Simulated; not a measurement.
**Al48CN47 defect cell: relaxing the atoms and single point**

The task, for Al48CN47 defect cell: 3 runs in a chain (relaxing the atoms and single point).

Computed with an electronic-structure code (DFT PBE, scalar-relativistic, plane waves, PAW, and further levels as typed in the inputs, unless a step's input says otherwise).

3 further runs of the same task are left out: 3 for a known fault of the program.

**1. The system as given**

Symmetry: Pm, No. 6, monoclinic system. The conventional cell has a = 9.962 Å, b = 9.339 Å, c = 10.784 Å, α = 90.00°, β = 90.00°, γ = 90.00°. Around C (site symmetry m) lie 4 Al at 1.89 to 1.90 Å. Al (site symmetry m) is surrounded by 3 N at 1.89 to 1.90 Å and 1 C at 1.89 Å. Around Al (site symmetry 1) lie 3 N at 1.89 to 1.90 Å and 1 C at 1.89 Å. Al (site symmetry m) is surrounded by 3 N at 1.89 Å and 1 C at 1.90 Å. N (site symmetry m) is surrounded by 4 Al at 1.89 to 1.90 Å. N (site symmetry 1) is surrounded by 4 Al at 1.89 to 1.90 Å. Only part of the 64 independent sites is listed.

The input asks for a charge of -1 e on the cell.

Structure file:

```cif
data_structure
_symmetry_space_group_name_H-M 'P 1'
_symmetry_Int_Tables_number 1
_cell_length_a 9.3390
_cell_length_b 10.7837
_cell_length_c 9.9620
_cell_angle_alpha 90.000
_cell_angle_beta 90.000
_cell_angle_gamma 90.000
_cell_volume 1003.27
loop_
_atom_site_label
_atom_site_type_symbol
_atom_site_fract_x
_atom_site_fract_y
_atom_site_fract_z
_atom_site_occupancy
C1 C 0.00000 0.00000 0.19100 1
Al1 Al 0.00000 0.16667 0.25000 1
Al2 Al 0.16667 0.91667 0.25000 1
Al3 Al 0.83333 0.91667 0.25000 1
Al4 Al 0.00000 0.00000 0.00000 1
N1 N 0.00000 0.16667 0.44100 1
N2 N 0.00000 0.16667 0.94100 1
N3 N 0.16667 0.91667 0.44100 1
N4 N 0.16667 0.91667 0.94100 1
N5 N 0.83333 0.91667 0.44100 1
N6 N 0.83333 0.91667 0.94100 1
Al5 Al 0.00000 0.00000 0.50000 1
N7 N 0.33333 0.00000 0.19100 1
N8 N 0.66667 0.00000 0.19100 1
N9 N 0.16667 0.25000 0.19100 1
N10 N 0.16667 0.75000 0.19100 1
N11 N 0.83333 0.25000 0.19100 1
N12 N 0.83333 0.75000 0.19100 1
Al6 Al 0.00000 0.66667 0.25000 1
Al7 Al 0.33333 0.16667 0.25000 1
Al8 Al 0.66667 0.16667 0.25000 1
Al9 Al 0.33333 0.00000 0.00000 1
Al10 Al 0.66667 0.00000 0.00000 1
Al11 Al 0.16667 0.25000 0.00000 1
Al12 Al 0.16667 0.75000 0.00000 1
Al13 Al 0.83333 0.25000 0.00000 1
Al14 Al 0.83333 0.75000 0.00000 1
N13 N 0.00000 0.66667 0.44100 1
N14 N 0.00000 0.66667 0.94100 1
N15 N 0.33333 0.16667 0.44100 1
N16 N 0.33333 0.16667 0.94100 1
N17 N 0.66667 0.16667 0.44100 1
N18 N 0.66667 0.16667 0.94100 1
Al15 Al 0.33333 0.00000 0.50000 1
Al16 Al 0.66667 0.00000 0.50000 1
Al17 Al 0.16667 0.25000 0.50000 1
Al18 Al 0.16667 0.75000 0.50000 1
Al19 Al 0.83333 0.25000 0.50000 1
Al20 Al 0.83333 0.75000 0.50000 1
Al21 Al 0.00000 0.16667 0.75000 1
Al22 Al 0.16667 0.91667 0.75000 1
Al23 Al 0.83333 0.91667 0.75000 1
Al24 Al 0.33333 0.66667 0.25000 1
Al25 Al 0.66667 0.66667 0.25000 1
Al26 Al 0.16667 0.41667 0.25000 1
Al27 Al 0.50000 0.91667 0.25000 1
Al28 Al 0.83333 0.41667 0.25000 1
N19 N 0.00000 0.00000 0.69100 1
N20 N 0.33333 0.66667 0.44100 1
N21 N 0.33333 0.66667 0.94100 1
N22 N 0.66667 0.66667 0.44100 1
N23 N 0.66667 0.66667 0.94100 1
N24 N 0.16667 0.41667 0.44100 1
N25 N 0.16667 0.41667 0.94100 1
N26 N 0.50000 0.91667 0.44100 1
N27 N 0.50000 0.91667 0.94100 1
N28 N 0.83333 0.41667 0.44100 1
N29 N 0.83333 0.41667 0.94100 1
N30 N 0.00000 0.50000 0.19100 1
N31 N 0.50000 0.25000 0.19100 1
N32 N 0.50000 0.75000 0.19100 1
Al29 Al 0.00000 0.66667 0.75000 1
Al30 Al 0.33333 0.16667 0.75000 1
Al31 Al 0.66667 0.16667 0.75000 1
Al32 Al 0.00000 0.50000 0.00000 1
Al33 Al 0.50000 0.25000 0.00000 1
Al34 Al 0.50000 0.75000 0.00000 1
N33 N 0.33333 0.00000 0.69100 1
N34 N 0.66667 0.00000 0.69100 1
N35 N 0.16667 0.25000 0.69100 1
N36 N 0.16667 0.75000 0.69100 1
N37 N 0.83333 0.25000 0.69100 1
N38 N 0.83333 0.75000 0.69100 1
Al35 Al 0.00000 0.50000 0.50000 1
Al36 Al 0.50000 0.25000 0.50000 1
Al37 Al 0.50000 0.75000 0.50000 1
N39 N 0.33333 0.50000 0.19100 1
N40 N 0.66667 0.50000 0.19100 1
Al38 Al 0.33333 0.66667 0.75000 1
Al39 Al 0.66667 0.66667 0.75000 1
Al40 Al 0.16667 0.41667 0.75000 1
Al41 Al 0.50000 0.91667 0.75000 1
Al42 Al 0.83333 0.41667 0.75000 1
Al43 Al 0.50000 0.41667 0.25000 1
Al44 Al 0.33333 0.50000 0.00000 1
Al45 Al 0.66667 0.50000 0.00000 1
N41 N 0.50000 0.41667 0.44100 1
N42 N 0.50000 0.41667 0.94100 1
Al46 Al 0.33333 0.50000 0.50000 1
Al47 Al 0.66667 0.50000 0.50000 1
N43 N 0.00000 0.50000 0.69100 1
N44 N 0.50000 0.25000 0.69100 1
N45 N 0.50000 0.75000 0.69100 1
Al48 Al 0.50000 0.41667 0.75000 1
N46 N 0.33333 0.50000 0.69100 1
N47 N 0.66667 0.50000 0.69100 1
```

**2. PBE start**

input.yaml

```yaml
crystal:
  lattice:
    - [9.339, 0.0, 0.0]
    - [0.0, 10.78374833, 0.0]
    - [0.0, 0.0, 9.962]
  atoms:
    - { symbol: C, position: [0.0, 0.0, 0.191] }
    - { symbol: Al, position: [0.0, 0.16666667, 0.25] }
    - { symbol: Al, position: [0.16666667, 0.91666667, 0.25] }
    - { symbol: Al, position: [0.83333333, 0.91666667, 0.25] }
    - { symbol: Al, position: [0.0, 0.0, 0.0] }
    - { symbol: "N", position: [0.0, 0.16666667, 0.441] }
    - { symbol: "N", position: [0.0, 0.16666667, 0.941] }
    - { symbol: "N", position: [0.16666667, 0.91666667, 0.441] }
    - { symbol: "N", position: [0.16666667, 0.91666667, 0.941] }
    - { symbol: "N", position: [0.83333333, 0.91666667, 0.441] }
    - { symbol: "N", position: [0.83333333, 0.91666667, 0.941] }
    - { symbol: Al, position: [0.0, 0.0, 0.5] }
    - { symbol: "N", position: [0.33333333, 0.0, 0.191] }
    - { symbol: "N", position: [0.66666667, 0.0, 0.191] }
    - { symbol: "N", position: [0.16666667, 0.25, 0.191] }
    - { symbol: "N", position: [0.16666667, 0.75, 0.191] }
    - { symbol: "N", position: [0.83333333, 0.25, 0.191] }
    - { symbol: "N", position: [0.83333333, 0.75, 0.191] }
    - { symbol: Al, position: [0.0, 0.66666667, 0.25] }
    - { symbol: Al, position: [0.33333333, 0.16666667, 0.25] }
    - { symbol: Al, position: [0.66666667, 0.16666667, 0.25] }
    - { symbol: Al, position: [0.33333333, 0.0, 0.0] }
    - { symbol: Al, position: [0.66666667, 0.0, 0.0] }
    - { symbol: Al, position: [0.16666667, 0.25, 0.0] }
    - { symbol: Al, position: [0.16666667, 0.75, 0.0] }
    - { symbol: Al, position: [0.83333333, 0.25, 0.0] }
    - { symbol: Al, position: [0.83333333, 0.75, 0.0] }
    - { symbol: "N", position: [0.0, 0.66666667, 0.441] }
    - { symbol: "N", position: [0.0, 0.66666667, 0.941] }
    - { symbol: "N", position: [0.33333333, 0.16666667, 0.441] }
    - { symbol: "N", position: [0.33333333, 0.16666667, 0.941] }
    - { symbol: "N", position: [0.66666667, 0.16666667, 0.441] }
    - { symbol: "N", position: [0.66666667, 0.16666667, 0.941] }
    - { symbol: Al, position: [0.33333333, 0.0, 0.5] }
    - { symbol: Al, position: [0.66666667, 0.0, 0.5] }
    - { symbol: Al, position: [0.16666667, 0.25, 0.5] }
    - { symbol: Al, position: [0.16666667, 0.75, 0.5] }
    - { symbol: Al, position: [0.83333333, 0.25, 0.5] }
    - { symbol: Al, position: [0.83333333, 0.75, 0.5] }
    - { symbol: Al, position: [0.0, 0.16666667, 0.75] }
    - { symbol: Al, position: [0.16666667, 0.91666667, 0.75] }
    - { symbol: Al, position: [0.83333333, 0.91666667, 0.75] }
    - { symbol: Al, position: [0.33333333, 0.66666667, 0.25] }
    - { symbol: Al, position: [0.66666667, 0.66666667, 0.25] }
    - { symbol: Al, position: [0.16666667, 0.41666667, 0.25] }
    - { symbol: Al, position: [0.5, 0.91666667, 0.25] }
    - { symbol: Al, position: [0.83333333, 0.41666667, 0.25] }
    - { symbol: "N", position: [0.0, 0.0, 0.691] }
    - { symbol: "N", position: [0.33333333, 0.66666667, 0.441] }
    - { symbol: "N", position: [0.33333333, 0.66666667, 0.941] }
    - { symbol: "N", position: [0.66666667, 0.66666667, 0.441] }
    - { symbol: "N", position: [0.66666667, 0.66666667, 0.941] }
    - { symbol: "N", position: [0.16666667, 0.41666667, 0.441] }
    - { symbol: "N", position: [0.16666667, 0.41666667, 0.941] }
    - { symbol: "N", position: [0.5, 0.91666667, 0.441] }
    - { symbol: "N", position: [0.5, 0.91666667, 0.941] }
    - { symbol: "N", position: [0.83333333, 0.41666667, 0.441] }
    - { symbol: "N", position: [0.83333333, 0.41666667, 0.941] }
    - { symbol: "N", position: [0.0, 0.5, 0.191] }
    - { symbol: "N", position: [0.5, 0.25, 0.191] }
    - { symbol: "N", position: [0.5, 0.75, 0.191] }
    - { symbol: Al, position: [0.0, 0.66666667, 0.75] }
    - { symbol: Al, position: [0.33333333, 0.16666667, 0.75] }
    - { symbol: Al, position: [0.66666667, 0.16666667, 0.75] }
    - { symbol: Al, position: [0.0, 0.5, 0.0] }
    - { symbol: Al, position: [0.5, 0.25, 0.0] }
    - { symbol: Al, position: [0.5, 0.75, 0.0] }
    - { symbol: "N", position: [0.33333333, 0.0, 0.691] }
    - { symbol: "N", position: [0.66666667, 0.0, 0.691] }
    - { symbol: "N", position: [0.16666667, 0.25, 0.691] }
    - { symbol: "N", position: [0.16666667, 0.75, 0.691] }
    - { symbol: "N", position: [0.83333333, 0.25, 0.691] }
    - { symbol: "N", position: [0.83333333, 0.75, 0.691] }
    - { symbol: Al, position: [0.0, 0.5, 0.5] }
    - { symbol: Al, position: [0.5, 0.25, 0.5] }
    - { symbol: Al, position: [0.5, 0.75, 0.5] }
    - { symbol: "N", position: [0.33333333, 0.5, 0.191] }
    - { symbol: "N", position: [0.66666667, 0.5, 0.191] }
    - { symbol: Al, position: [0.33333333, 0.66666667, 0.75] }
    - { symbol: Al, position: [0.66666667, 0.66666667, 0.75] }
    - { symbol: Al, position: [0.16666667, 0.41666667, 0.75] }
    - { symbol: Al, position: [0.5, 0.91666667, 0.75] }
    - { symbol: Al, position: [0.83333333, 0.41666667, 0.75] }
    - { symbol: Al, position: [0.5, 0.41666667, 0.25] }
    - { symbol: Al, position: [0.33333333, 0.5, 0.0] }
    - { symbol: Al, position: [0.66666667, 0.5, 0.0] }
    - { symbol: "N", position: [0.5, 0.41666667, 0.441] }
    - { symbol: "N", position: [0.5, 0.41666667, 0.941] }
    - { symbol: Al, position: [0.33333333, 0.5, 0.5] }
    - { symbol: Al, position: [0.66666667, 0.5, 0.5] }
    - { symbol: "N", position: [0.0, 0.5, 0.691] }
    - { symbol: "N", position: [0.5, 0.25, 0.691] }
    - { symbol: "N", position: [0.5, 0.75, 0.691] }
    - { symbol: Al, position: [0.5, 0.41666667, 0.75] }
    - { symbol: "N", position: [0.33333333, 0.5, 0.691] }
    - { symbol: "N", position: [0.66666667, 0.5, 0.691] }
total_charge: -1
scf:
  occupations: { method: fixed }
output:
  forces: true
  stress: false
kpoints:
  mp_grid: { grid: [1, 1, 1] }
hamiltonian:
  xc: pbe
relax:
  f_tol: 0.03
  max_steps: 60
```

The run is started by

```
$ dft run input.yaml --threads 8 --pin off --max-ram 18432MiB --backend cpu --events-out ev --progress --plain --runs-dir out
```

The log of the run:

```text
Warning: RAYON_NUM_THREADS=8 ignored (pool sized by the plan → 8); use --threads N
Engine: dft, x86_64-unknown-linux-gnu
Pseudopotentials: kind: paw
Pseudopotential: C, paw, valence charge 4, recommended cutoff 420 eV (normal), C.paw
Pseudopotential: Al, paw, valence charge 3, recommended cutoff 420 eV (normal), Al.paw
Pseudopotential: N, paw, valence charge 5, recommended cutoff 420 eV (normal), N.paw
Functional definition: PBE
  parameter kappa = 0.804
  parameter beta = 0.06672455060314922
  exchange = pbe_x(kappa = kappa, mu = beta*pi^2/3)
  correlation = pbe_c(beta = beta)
Crystal: 96 atoms, lattice volume = 1003.267 Å³
Basis set: ecut = 420 eV, 19599 PW (Γ), exchange–correlation on 128×150×144 points (8 copies of the dense FFT grid, shifted against one another)
Bands: 288, of which v1, the nominal top of the filled ones, is band 192 counted from 1 (191 counted from 0)
Symmetry: 2 space group operations
Space group: Pm (ITA 6), of the structure as read, at distance tolerance 1.0e-4 Å
k-points: 1
Non-local potential: C, projectors of the file, l = 0: 2, l = 1: 2, l = 2: 1
Non-local potential: Al, projectors of the file, l = 0: 2, l = 1: 2, l = 2: 1
Non-local potential: N, projectors of the file, l = 0: 2, l = 1: 2, l = 2: 1
PAW form: soft (Blöchl's): semilocal exchange-correlation on the pseudo side does not see the compensation charge
PAW one-centre angular grid: C, 110 points (default); XC on 64 Gauss nodes
PAW one-centre angular grid: Al, 110 points (default); XC on 64 Gauss nodes
PAW one-centre angular grid: N, 110 points (default); XC on 64 Gauss nodes
Initial density: superposition of atomic densities (neutral atoms scaled as one to the charged cell's electrons: chi_scale 0, normalization atom), corrected by the library's trained network
Initial wavefunctions: pseudopotential atomic-orbital guess
Functional: x = pbe(κ = 0.804, μ = 0.2195149727645171), c = pbe(β = 0.06672455060314922)
SCF iter   1: F=—  HF=-44216.337501 eV  |F-HF|=—  |Δ(HF+E_count)|=         —  Δρ=3.34e-3  dr2=2.47e-1  ethr=1.77e-3  ⟨swp⟩=5.0  Hψ=982  notcnv=0  defer=91
preconditioner: auto → Resta (q_TF=auto, 2.325 Å⁻¹)  ε∞=4.0  [insulator: Δε(μ)=3.348 eV  Ē_g=13.174 eV  n_scr=218 (ndim 8)  ℏωp=23.0 eV  f_vac=0.000  ε∞_Penn≈4.0]
SCF iter   2: F=—  HF=-44216.281361 eV  |F-HF|=—  |Δ(HF+E_count)|=   5.61e-2  Δρ=1.26e-3  dr2=3.24e-2  ethr=6.44e-5  ⟨swp⟩=2.0  Hψ=444  notcnv=0  defer=93
SCF iter   3: F=—  HF=-44216.276016 eV  |F-HF|=—  |Δ(HF+E_count)|=   5.35e-3  Δρ=5.77e-4  dr2=5.72e-3  ethr=8.43e-6  ⟨swp⟩=3.0  Hψ=345  notcnv=0  defer=54
automatic band count: iteration 3 solves 248 bands in place of 288: the levels show a gap, and the empty bands left out lie too high to hold charge; the band table lists the bands solved (type scf.n_extra_bands for more)
SCF iter   4: F=—  HF=-44216.269586 eV  |F-HF|=—  |Δ(HF+E_count)|=   6.43e-3  Δρ=1.43e-4  dr2=2.07e-4  ethr=1.49e-6  ⟨swp⟩=2.0  Hψ=395  notcnv=0  defer=54
SCF iter   5: F=—  HF=-44216.269595 eV  |F-HF|=—  |Δ(HF+E_count)|=   9.24e-6  Δρ=5.85e-5  dr2=3.32e-5  ethr=5.38e-8  ⟨swp⟩=2.0  Hψ=362  notcnv=0  defer=54
SCF iter   6: F=-44216.269589 eV  HF=-44216.269589 eV  |F-HF|=1.05e-7  |Δ(HF+E_count)|=   6.09e-6  Δρ=1.51e-5  dr2=1.94e-6  ethr=5.86e-9  ⟨swp⟩=4.0  Hψ=721  notcnv=0
SCF 1 converged in 6 iterations: F = -44216.269589 eV  dr2 = 1.94e-6
relax step   1: F+E_penalty+E_count = -44216.26958855 eV  Δ(F+E_penalty+E_count) = +0.000e0 eV  max|allowed force component| = 9.143e-1 eV/Å  Δτ_max = 0.0000 Å  (6 SCF iters, dr2 threshold 2.25e-5 eV, accepted)
[... 11 lines left out ...]
relax step   2: F+E_penalty+E_count = -44216.50380058 eV  Δ(F+E_penalty+E_count) = -2.342e-1 eV  max|allowed force component| = 3.526e-1 eV/Å  Δτ_max = 0.0592 Å  (5 SCF iters, dr2 threshold 5.22e-5 eV, accepted)
[... 28 lines left out ...]
relax step   5: F+E_penalty+E_count = -44216.53980555 eV  Δ(F+E_penalty+E_count) = +5.317e-3 eV  max|allowed force component| = 6.716e-2 eV/Å  Δτ_max = 0.0050 Å  (6 SCF iters, rejected (line search))
[... 165 lines left out ...]
    - { symbol: Al, position: [0.16617472874152966, 0.9168267263508234, 0.7472420865091111] }
    - { symbol: Al, position: [0.8338252712584705, 0.9168267263508234, 0.7472420865091111] }
    - { symbol: Al, position: [0.33412424372703003, 0.6659531540325125, 0.25018928098002513] }
    - { symbol: Al, position: [0.66587575627297, 0.6659531540325125, 0.25018928098002513] }
    - { symbol: Al, position: [0.1669665940323975, 0.4177990151749544, 0.2500168483410085] }
    - { symbol: Al, position: [0.5, 0.9163869081212113, 0.2499895638990074] }
    - { symbol: Al, position: [0.8330334059676026, 0.4177990151749544, 0.2500168483410085] }
    - { symbol: N, position: [0.0, -0.0002876899815258156, 0.6867536825414058] }
    - { symbol: N, position: [0.33411421749013726, 0.6662783585991002, 0.4415939932329617] }
    - { symbol: N, position: [0.33356921879358314, 0.6667340538052058, 0.9412391093841019] }
    - { symbol: N, position: [0.6658857825098629, 0.6662783585991002, 0.4415939932329617] }
    - { symbol: N, position: [0.6664307812064169, 0.6667340538052058, 0.9412391093841019] }
    - { symbol: N, position: [0.1670545339395212, 0.41804837980394455, 0.4414773824109565] }
    - { symbol: N, position: [0.1666689513782355, 0.4174172562370876, 0.9412940227647941] }
    - { symbol: N, position: [0.5, 0.9166464028109025, 0.4414650918831583] }
    - { symbol: N, position: [0.5, 0.9168710176518255, 0.9410803078541211] }
    - { symbol: N, position: [0.8329454660604788, 0.41804837980394455, 0.4414773824109565] }
    - { symbol: N, position: [0.8333310486217645, 0.4174172562370876, 0.9412940227647941] }
    - { symbol: N, position: [0.0, 0.5006988809835651, 0.19155894125067768] }
    - { symbol: N, position: [0.5, 0.24900048679348868, 0.1916332707886951] }
    - { symbol: N, position: [0.5, 0.749214419772949, 0.19134887644628779] }
    - { symbol: Al, position: [0.0, 0.6666290891248429, 0.750520146707932] }
    - { symbol: Al, position: [0.33327614605108286, 0.16651911989333734, 0.7505457742008952] }
    - { symbol: Al, position: [0.6667238539489173, 0.16651911989333734, 0.7505457742008952] }
    - { symbol: Al, position: [0.0, 0.5005709124874335, 0.0005190876089921811] }
    - { symbol: Al, position: [0.5, 0.2494103033569868, 0.0008401846077191092] }
    - { symbol: Al, position: [0.5, 0.7502290292166396, 0.0002301042682784634] }
    - { symbol: N, position: [0.33414888259448405, 0.00024286221446359632, 0.6909891609322981] }
    - { symbol: N, position: [0.6658511174055162, 0.00024286221446359632, 0.6909891609322981] }
    - { symbol: N, position: [0.16775777244468734, 0.2502958434639574, 0.6909053353017437] }
    - { symbol: N, position: [0.16671122955385487, 0.7485241476998731, 0.690935039352152] }
    - { symbol: N, position: [0.8322422275553125, 0.2502958434639574, 0.6909053353017437] }
    - { symbol: N, position: [0.8332887704461451, 0.7485241476998731, 0.690935039352152] }
    - { symbol: Al, position: [0.0, 0.5005523276278939, 0.4998710730812339] }
    - { symbol: Al, position: [0.5, 0.2493328158933488, 0.4996504209949836] }
    - { symbol: Al, position: [0.5, 0.7502432046703554, 0.5002722309375295] }
    - { symbol: N, position: [0.33448423460703725, 0.4994531961002862, 0.19139733509585424] }
    - { symbol: N, position: [0.6655157653929629, 0.4994531961002862, 0.19139733509585424] }
    - { symbol: Al, position: [0.3333082677342397, 0.6666952958776514, 0.7504762083798482] }
    - { symbol: Al, position: [0.6666917322657603, 0.6666952958776514, 0.7504762083798482] }
    - { symbol: Al, position: [0.1666849954691835, 0.41652836611895566, 0.750417686352452] }
    - { symbol: Al, position: [0.5, 0.9169379530989142, 0.7504974373747988] }
    - { symbol: Al, position: [0.8333150045308165, 0.41652836611895566, 0.750417686352452] }
    - { symbol: Al, position: [0.5, 0.41544614752326886, 0.25014675656970425] }
    - { symbol: Al, position: [0.33336916143166334, 0.500030925571953, 0.0004252810283754738] }
    - { symbol: Al, position: [0.6666308385683367, 0.500030925571953, 0.0004252810283754738] }
    - { symbol: N, position: [0.5, 0.41644724751261075, 0.44159210977739394] }
    - { symbol: N, position: [0.5, 0.41657393303167656, 0.9414462637890172] }
    - { symbol: Al, position: [0.33373232816814014, 0.49997993778744615, 0.5004439263076714] }
    - { symbol: Al, position: [0.6662676718318599, 0.49997993778744615, 0.5004439263076714] }
    - { symbol: N, position: [0.0, 0.4995750031150543, 0.6912724593507069] }
    - { symbol: N, position: [0.5, 0.24962419997524735, 0.6912202705496514] }
    - { symbol: N, position: [0.5, 0.749758820743323, 0.6914381415653297] }
    - { symbol: Al, position: [0.5, 0.41624720347809263, 0.7504339702104277] }
    - { symbol: N, position: [0.3336433185637134, 0.49961546725637807, 0.6916051153481196] }
    - { symbol: N, position: [0.6663566814362867, 0.49961546725637807, 0.6916051153481196] }
```

Wall time 16 s (8 threads of Intel Xeon Platinum 8259CL at 2.50GHz (Skylake/Cascade Lake), shared host); peak memory 1.2 GiB.

Relaxation path:

| step | energy from step 1 (eV/cell) | largest force component (eV/Å) |
| --- | --- | --- |
| 1 | 0.0000 | 0.9143 |
| 2 | -0.2342 | 0.3526 |
| 3 | -0.2738 | 0.0967 |
| 4 | -0.2755 | 0.0461 |
| 5 | -0.2702 | 0.0672 |
| 6 | -0.2758 | 0.0203 |

Step 1 is the start. Step 5 was tried and not accepted.

(Continued in part 2 of 3.)
